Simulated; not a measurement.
**CsLi3O2: from a guess to a relaxed structure**

The task: take a trial cell of CsLi3O2 to zero force and stress.

Method: DFT PBE, scalar-relativistic, plane waves, PAW.

### Step 1. Starting point

It takes space group P-6m2 (No. 187, hexagonal). The conventional cell has a = 5.665 Å, b = 5.665 Å, c = 4.327 Å, α = 90.00°, β = 90.00°, γ = 120.00°. Around Cs (site symmetry -6m2) lie 2 O at 2.16 Å. Li (site symmetry mm2) is surrounded by 1 O at 1.61 Å. Around O (site symmetry -6m2) lie 3 Li at 1.61 Å. O (site symmetry -6m2) has 2 Cs at 2.16 Å in its first shell of neighbours.

Coordinates:

```xyz
6
Lattice="5.6652 0.0000 0.0000 -2.8326 4.9062 0.0000 0.0000 0.0000 4.3271" Properties=species:S:1:pos:R:3 pbc="T T T"
Cs    0.0000    0.0000    2.1636
Li    1.4388    2.4401    2.1636
Li    2.8326    0.0260    2.1636
Li    4.2264    2.4401    2.1636
O     2.8326    1.6354    2.1636
O     0.0000    0.0000    0.0000
```

A structure generator made this guess: random cell by space group and Wyckoff sites (P-6m2, No. 187). Lengths come from tabulated atomic sizes and are only a guess.

### Step 2. Probe: one point on a coarse mesh

File input.yaml:

```yaml
crystal:
  lattice:
    - [5.66516898, 0.0, 0.0]
    - [-2.83258449, 4.90618025, 0.0]
    - [0.0, 0.0, 4.32710862]
  atoms:
    - { symbol: Cs, position: [0.0, 0.0, 0.5] }
    - { symbol: Li, position: [0.5026485, 0.4973515, 0.5] }
    - { symbol: Li, position: [0.5026485, 0.005297, 0.5] }
    - { symbol: Li, position: [0.994703, 0.4973515, 0.5] }
    - { symbol: O, position: [0.66666667, 0.33333333, 0.5] }
    - { symbol: O, position: [0.0, 0.0, 0.0] }
basis:
  ecutwfc: 420
kpoints:
  mp_grid: { grid: [6, 6, 4] }
hamiltonian:
  xc: pbe
scf:
  occupations: { method: gaussian, width: 0.1 }
  lower_state_search: "off"
output:
  forces: true
  stress: true
  eigenvalues: true
```

Run with:

```sh
> dft run input.yaml --threads 1 --pin off --max-ram 2560MiB --backend cpu --events-out ev --progress --plain --runs-dir out
```

Standard output, shortened:

```text
Warning: RAYON_NUM_THREADS=1 ignored (pool sized by the plan → 1); use --threads N
[...]
Pseudopotentials: kind: paw
Pseudopotential: Cs, paw, valence charge 9, recommended cutoff 420 eV (normal), Cs.paw
Pseudopotential: Li, paw, valence charge 3, recommended cutoff 420 eV (normal), Li.paw
Pseudopotential: O, paw, valence charge 6, recommended cutoff 420 eV (normal), O.paw
Functional definition: PBE
[...]
Crystal: 6 atoms, lattice volume = 120.269 Å³
Basis set: ecut = 420 eV, 2331 PW (Γ), exchange–correlation on 80×80×60 points (8 copies of the dense FFT grid, shifted against one another)
Bands: 21, of which v1, the nominal top of the filled ones, is band 15 counted from 1 (14 counted from 0)
Symmetry: 12 space group operations
[...]
  atom   1  Cs     0.00000000     0.00000000     0.00000000
  atom   2  Li    -0.52839713     0.30507023     0.00000000
  atom   3  Li     0.00000000    -0.61014045     0.00000000
  atom   4  Li     0.52839713     0.30507023     0.00000000
  atom   5  O     -0.00000000     0.00000000     0.00000000
  atom   6  O     -0.00000000    -0.00000000     0.00000000
[...]
--- Stress (GPa, compression-positive) ---
        9.164618      -0.000000       0.000000
       -0.000000       9.164618       0.000000
        0.000000       0.000000       9.077964
  P = ⅓ Tr σ = 9.1357 GPa (91.357 kbar)
--- Band table (eV; the first three rows and the last of 21) ---
  k-point 0: bands = ["-42.6513", "-42.6163", "-42.6163", "-19.2020", "-13.1799", "-12.9532", "-7.2624", "-6.0678", "-6.0678", "0.8560", "0.8560", "1.5231", "1.5231", "1.5496", "2.2188", "5.0582", "6.6013", "6.6013", "8.0300", "9.2116", "9.3496"]
[...]
```

Run time: 11 s. Hardware: 1 thread of Arm Neoverse N1, shared host; peak memory 0.37 GiB.

The probe gives pressure 9.1 GPa, largest force 0.61 eV/Å, gap on this mesh 0.07 eV. A cheap, loose relaxation comes first.

(Continued in part 2 of 3.)
